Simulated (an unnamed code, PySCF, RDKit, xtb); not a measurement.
# Solving AlBNO−, step by step, part 2 of 2

Only the formula AlBNO− is given (charge -1). Aim: find the structure of lowest free energy at 298.15 K, then its properties.

xtb, the unnamed code and PySCF; isolated molecules.

## Step 13: Frequencies after a tight-binding relaxation (GFN2-xTB)

start.xyz

```xyz
4
c133
Al     0.000000     0.000000    -2.276434
B      0.000000     0.000000     0.789162
N      0.000000     0.000000    -0.550161
O      0.000000     0.000000     2.037433
```

Launch:

```
$ xtb start.xyz --gfn 2 --ohess tight --chrg -1
```

Standard output (excerpt; [...] marks lines left out):

```text
* xtb version 6.7.1
[...]
          :  # basis functions                  22          :
[...]
          :  # electrons                        18          :
[...]
          :  Hamiltonian                  GFN2-xTB          :
[...]
          :  net charge                         -1          :
          :  unpaired electrons                  0          :
[...]
   *** convergence criteria satisfied after 14 iterations ***
[...]
   *** GEOMETRY OPTIMIZATION CONVERGED AFTER 4 ITERATIONS ***
[...]
   *** convergence criteria satisfied after 3 iterations ***
[...]
         ::                     SUMMARY                     ::
         :::::::::::::::::::::::::::::::::::::::::::::::::::::
         :: total energy              -9.525240161532 Eh    ::
         :: gradient norm              0.000204014290 Eh/a0 ::
         :: HOMO-LUMO gap              3.033743243820 eV    ::
         ::.................................................::
         :: SCC energy                -9.618186419412 Eh    ::
         :: -> isotropic ES            0.233823218588 Eh    ::
         :: -> anisotropic ES          0.012749127882 Eh    ::
         :: -> anisotropic XC         -0.003274781488 Eh    ::
         :: -> dispersion             -0.002694448164 Eh    ::
         :: repulsion energy           0.092946257880 Eh    ::
         :: add. restraining           0.000000000000 Eh    ::
         :: total charge              -1.000000000000 e     ::
         :::::::::::::::::::::::::::::::::::::::::::::::::::::
[...]
         9        2.0000           -0.0941178              -2.5611 (HOMO)
        10                          0.0173702               0.4727 (LUMO)
[...]
     #   Z          covCN         q      C6AA      α(0)
     1  13 Al       0.797    -0.123   407.427    52.631
     2   5 B        1.642     0.379    33.957    12.281
Molecule has the following symmetry elements: (Cinf) (sigma)
It seems to be the Cinfv point group
     3   7 N        1.625    -0.578    36.512     8.902
     4   8 O        0.789    -0.678    28.150     7.112
[...]
          | TOTAL ENERGY               -9.525240161531 Eh   |
          | TOTAL ENTHALPY             -9.508379379042 Eh   |
          | TOTAL FREE ENERGY          -9.538916884043 Eh   |
          | GRADIENT NORM               0.000204029108 Eh/α |
[...]
```

## Step 14: Electronic excitations (TD-CAM-B3LYP/def2-SVPD)

An in-house driver calls PySCF's response routines at TD-CAM-B3LYP/def2-SVPD; it has no typed input.

Standard output:

```text
coarse grid: 4864 points
cycle   1  E = -396.8678279084  dE =  3.289e-01  |g| = 9.998e-01  |ddm| = 3.613e+00
cycle   2  E = -396.3092544932  dE =  5.586e-01  |g| = 1.843e+00  |ddm| = 2.544e+00
cycle   3  E = -397.1074902813  dE = -7.982e-01  |g| = 9.507e-02  |ddm| = 1.484e+00
cycle   4  E = -397.1103097820  dE = -2.820e-03  |g| = 6.510e-02  |ddm| = 3.398e-01
cycle   5  E = -397.1112728390  dE = -9.631e-04  |g| = 2.508e-02  |ddm| = 1.480e-01
cycle   6  E = -397.1114182654  dE = -1.454e-04  |g| = 9.018e-03  |ddm| = 4.583e-02
cycle   7  E = -397.1114397309  dE = -2.147e-05  |g| = 7.558e-04  |ddm| = 2.842e-02
cycle   8  E = -397.1114401606  dE = -4.297e-07  |g| = 2.533e-04  |ddm| = 9.036e-03
final grid: 45304 points
cycle   9  E = -397.1766041599  dE = -1.384e-05  |g| = 2.724e-03  |ddm| = 3.330e-02
cycle  10  E = -397.1766016335  dE =  2.526e-06  |g| = 4.630e-03  |ddm| = 5.585e-03
cycle  11  E = -397.1766058331  dE = -4.200e-06  |g| = 1.578e-04  |ddm| = 3.064e-03
cycle  12  E = -397.1766058428  dE = -9.678e-09  |g| = 9.929e-05  |ddm| = 6.065e-04
cycle  13  E = -397.1766058449  dE = -2.052e-09  |g| = 5.341e-05  |ddm| = 1.255e-04
cycle  14  E = -397.1766058455  dE = -6.124e-10  |g| = 3.999e-06  |ddm| = 6.909e-05
converged SCF energy = -397.1766058455

Static polarisability (au): isotropic 82.006, principal 68.107 68.107 109.803

Singlet excitations
state   eV       nm        f      main configurations
  1   4.4640    277.7   0.00000   H-2->L 0.47, H-1->L+1 0.47
  2   4.5371    273.3   0.00000   H-1->L+1 0.43, H-2->L 0.43
  3   4.5371    273.3   0.00000   H-2->L+1 0.43, H-1->L 0.43
  4   4.7105    263.2   0.24248   H->L+1 0.91
  5   4.7105    263.2   0.24249   H->L 0.91
  6   5.1496    240.8   0.15165   H->L+2 0.79
  7   5.1531    240.6   0.05308   H-2->L+2 0.63, H-2->L+3 0.24
  8   5.1531    240.6   0.05309   H-1->L+2 0.63, H-1->L+3 0.24

Triplet excitations (Tamm-Dancoff, eV): 2.9194 2.9194 4.1108
```

The roots found:

| excited state | energy (eV) | strength |
| --- | --- | --- |
| 1 | 4.464 | 0.0000 |
| 2 | 4.537 | 0.0000 |
| 3 | 4.537 | 0.0000 |
| 4 | 4.710 | 0.2425 |
| 5 | 4.710 | 0.2425 |
| 6 | 5.150 | 0.1517 |
| 7 | 5.153 | 0.0531 |
| 8 | 5.153 | 0.0531 |

## Step 15: NMR shieldings (GIAO PBE0/pcSseg-1)

An in-house driver calls PySCF's response routines at GIAO PBE0/pcSseg-1; it has no typed input.

Standard output:

```text
coarse grid: 4864 points
cycle   1  E = -396.8330813337  dE =  3.649e-01  |g| = 1.001e+00  |ddm| = 1.951e+00
cycle   2  E = -394.8149900688  dE =  2.018e+00  |g| = 2.652e+00  |ddm| = 2.619e+00
cycle   3  E = -397.0402389294  dE = -2.225e+00  |g| = 2.319e-01  |ddm| = 2.328e+00
cycle   4  E = -397.0596141442  dE = -1.938e-02  |g| = 1.553e-01  |ddm| = 5.149e-01
cycle   5  E = -397.0653731947  dE = -5.759e-03  |g| = 5.329e-02  |ddm| = 1.541e-01
cycle   6  E = -397.0659104253  dE = -5.372e-04  |g| = 3.227e-02  |ddm| = 5.321e-02
cycle   7  E = -397.0661263060  dE = -2.159e-04  |g| = 2.250e-03  |ddm| = 1.955e-02
cycle   8  E = -397.0661277304  dE = -1.424e-06  |g| = 5.174e-04  |ddm| = 2.745e-03
final grid: 45304 points
cycle   9  E = -397.0979946106  dE =  3.379e-06  |g| = 1.167e-02  |ddm| = 1.303e-02
cycle  10  E = -397.0978957860  dE =  9.882e-05  |g| = 2.527e-02  |ddm| = 1.856e-02
cycle  11  E = -397.0980197138  dE = -1.239e-04  |g| = 1.308e-03  |ddm| = 1.352e-02
cycle  12  E = -397.0980200782  dE = -3.644e-07  |g| = 3.346e-04  |ddm| = 9.756e-04
cycle  13  E = -397.0980201018  dE = -2.360e-08  |g| = 8.761e-05  |ddm| = 2.761e-04
cycle  14  E = -397.0980201040  dE = -2.180e-09  |g| = 2.428e-05  |ddm| = 1.030e-04
cycle  15  E = -397.0980201042  dE = -1.387e-10  |g| = 4.305e-06  |ddm| = 2.329e-05
converged SCF energy = -397.0980201042

GIAO shielding tensors (ppm)
atom      isotropic    diamagn.    paramagn.     s11        s22        s33       span
  0 Al     437.609     795.729    -358.120    258.190    258.190    796.445    538.255
  1 B       96.079     207.658    -111.579     30.291     30.291    227.654    197.364
  2 N      103.039     321.893    -218.853    -22.276    -22.276    353.670    375.947
  3 O      230.835     399.737    -168.902    138.610    138.610    415.284    276.674
```

Isotropic shieldings, averaged over atoms that the bond graph makes equivalent (absolute, not shifts):

| atoms | shielding (ppm) |
| --- | --- |
| Al1 | 437.6 |
| B2 | 96.1 |
| N3 | 103.0 |
| O4 | 230.8 |

## Step 16: One electron fewer at the same geometry (PBE0/def2-TZVPD)

input.yaml

```yaml
crystal:
  periodic: [false, false, false]
  atoms:
    - {symbol: Al, position_ang: [0.000000, 0.000000, -2.276434]}
    - {symbol: B, position_ang: [0.000000, 0.000000, 0.789162]}
    - {symbol: "N", position_ang: [0.000000, 0.000000, -0.550161]}
    - {symbol: O, position_ang: [0.000000, 0.000000, 2.037433]}
basis:
  gaussian: {orbitals: def2-TZVPD}
magnetization: {spin_polarized: true, initial_magnetization: 1}
hamiltonian: {xc: pbe0}
```

Launch:

```
$ dft run input.yaml --threads 2 --pin off --max-ram 4350MiB --events-out events.jsonl --progress --plain --runs-dir runs
```

Standard output:

```text
Warning: RAYON_NUM_THREADS=2 ignored (pool sized by the plan → 2); use --threads N
Functional definition: PBE0
  name "PBE0"
  parameter a = 0.25
  parameter kappa = 0.804
  parameter beta = 0.06672455060314922
  exchange = (1 - a)*pbe_x(kappa = kappa, mu = beta*pi^2/3) + a*exact_x
  correlation = pbe_c(beta = beta)
822 factors; their error is unknown
mean field evaluation 1: about -10788.4543 eV, gradient 6.1e1 eV
mean field evaluation 2: about -10548.1611 eV, gradient 1.8e2 eV
mean field evaluation 4: about -10792.5949 eV, gradient 4.7e1 eV
mean field evaluation 8: about -10804.2266 eV, gradient 6.0e-1 eV
mean field evaluation 16: about -10804.2564 eV, gradient 1.6e-3 eV
mean field evaluation 32: about -10801.0703 eV, gradient 2.0e1 eV
mean field -10804.26381524 eV, -397.0493718169 hartree, gradient 2.6e-6 eV, S^2 0.780737; 4 other end points of the search recorded, 0 dependent functions left out
reference -10804.26384950 eV, -397.0493730760 hartree; 17, 16 occupied and 140, 141 virtual orbitals, 822 factors
Total energy: -10804.26384950 eV, -397.0493730760 hartree
```

Run time: 11 s. Hardware: 2 threads of Intel Xeon 6975P-C (Granite Rapids), shared host; peak memory 0.49 GiB.

Difference from the parent: 3.79 eV.

## Step 17: The triplet at the same geometry (PBE0/def2-TZVPD)

input.yaml

```yaml
crystal:
  periodic: [false, false, false]
  atoms:
    - symbol: Al
      position_ang: [0.000000, 0.000000, -2.276434]
    - symbol: B
      position_ang: [0.000000, 0.000000, 0.789162]
    - symbol: N
      position_ang: [0.000000, 0.000000, -0.550161]
    - symbol: O
      position_ang: [0.000000, 0.000000, 2.037433]
basis:
  gaussian: {orbitals: def2-TZVPD}
total_charge: -1
magnetization: {spin_polarized: true, initial_magnetization: 2}
hamiltonian: {xc: {name: PBE0}}
```

Launch:

```
$ dft run input.yaml --threads 2 --pin off --max-ram 4350MiB --events-out events.jsonl --progress --plain --runs-dir runs
```

Standard output:

```text
Warning: RAYON_NUM_THREADS=2 ignored (pool sized by the plan → 2); use --threads N
Functional definition: PBE0
  name "PBE0"
  parameter a = 0.25
  parameter kappa = 0.804
  parameter beta = 0.06672455060314922
  exchange = (1 - a)*pbe_x(kappa = kappa, mu = beta*pi^2/3) + a*exact_x
  correlation = pbe_c(beta = beta)
822 factors; their error is unknown
mean field evaluation 1: about -10801.5332 eV, gradient 3.0e1 eV
mean field evaluation 2: about -10771.7833 eV, gradient 7.4e1 eV
mean field evaluation 4: about -10805.1230 eV, gradient 6.4e0 eV
mean field evaluation 8: about -10805.2878 eV, gradient 1.0e-1 eV
mean field evaluation 16: about -10805.3141 eV, gradient 5.8e-4 eV
mean field evaluation 32: about -10805.2574 eV, gradient 1.9e0 eV
mean field -10805.31413160 eV, -397.0879702313 hartree, gradient 2.0e-5 eV, S^2 2.006456; 2 other end points of the search recorded, 0 dependent functions left out
reference -10805.31416515 eV, -397.0879714643 hartree; 18, 16 occupied and 139, 141 virtual orbitals, 822 factors
Total energy: -10805.31416515 eV, -397.0879714643 hartree
```

Run time: 3.6 s. Hardware: 2 threads of Intel Xeon 6975P-C (Granite Rapids), shared host.

It lies 2.74 eV above the singlet.

## Step 18: Stability of the closed-shell solution (PBE0/def2-SVP)

mol.xyz

```xyz
4

Al     0.000000     0.000000    -2.276434
B      0.000000     0.000000     0.789162
N      0.000000     0.000000    -0.550161
O      0.000000     0.000000     2.037433
```

job.py

```python
from pyscf import gto, dft

mol = gto.Mole()
mol.atom = 'mol.xyz'
mol.basis = 'def2-svp'
mol.charge = -1
mol.verbose = 3
mol.max_memory = 3100
mol.spin = 0
mol.build()

mf = dft.RKS(mol)
mf.xc = 'pbe0'
mf = mf.density_fit(auxbasis='def2-universal-jkfit')
mf.max_cycle = 100
mf.grids.level = 3
mf.kernel()
if not mf.converged:
    mf = mf.newton().run(mf.mo_coeff, mf.mo_occ)

etot = mf.e_tot
print(f'total energy: {etot:.8f} hartree')
mo_i, mo_e, stable_i, stable_e = mf.stability(internal=True, external=True, return_status=True)
print('stable: internal', stable_i, 'external', stable_e)
```

Launch:

```
$ OMP_NUM_THREADS=2 python job.py
```

Standard output:

```text
converged SCF energy = -396.917051926348
total energy: -396.91705193 hartree
<class 'pyscf.df.df_jk.DFRKS'> wavefunction is stable in the internal stability analysis
<class 'pyscf.df.df_jk.DFRKS'> wavefunction is stable in the real -> complex stability analysis
<class 'pyscf.df.df_jk.DFRKS'> wavefunction is stable in the RHF/RKS -> UHF/UKS stability analysis
stable: internal True external True
```

## Step 19: What came out

The summary covers parts 1 to 2.

| quantity | value |
| --- | --- |
| lowest structure found | O=B[N+]#[Al-2], singlet, C∞v |
| next finalist | N#[B-][O][Al], singlet, 48.0 kcal/mol higher in G |
| share at equilibrium, among the finalists | 100.0 % |
| funnel | 33 starts, 19 minima at GFN2-xTB, 6 screening runs, 3 relaxed, 2 ranked |
| harmonic wavenumbers, lowest and highest (PBE0-D3(BJ)/def2-SVPD) | 110 and 1979 cm⁻¹ |
| rotational constants, same geometry | 0.08198 cm⁻¹ |
| HOMO energy (PBE0/def2-TZVPD) | -1.90 eV |
| LUMO energy (PBE0/def2-TZVPD) | 3.16 eV |
| HOMO–LUMO gap (to an unbound level, set by the basis) (PBE0/def2-TZVPD) | 5.05 eV |
| lowest excitation (TD-CAM-B3LYP/def2-SVPD) | 4.46 eV (f = 0.000) |
| lowest triplet excitation, same level, Tamm-Dancoff | 2.92 eV |
| vertical detachment energy | 3.79 eV |
| vertical triplet less singlet | +2.74 eV |

What this shows: The search ends on `O=B[N+]#[Al-2]`. Among the finalists first place is clear (48.0 kcal/mol); structures outside the list aren't covered. GFN2-xTB, HF/STO-3G, r2SCAN-D4/def2-SVPD, PBE0-D3(BJ)/def2-SVPD, HF/def2-TZVPPD and MP2/def2-TZVPPD already put its bonding pattern lowest among the structures in one piece. A large T1 diagnostic among the finalists warns that one reference determinant may not suffice. It concerns: the finalist N#[B-][O][Al] (singlet). In an anion, excitations above the detachment energy lie in the continuum and hang on the basis, so they needn't be bound states. Lowest found is not proven lowest: the search is finite, and each finalist counts with one conformer.
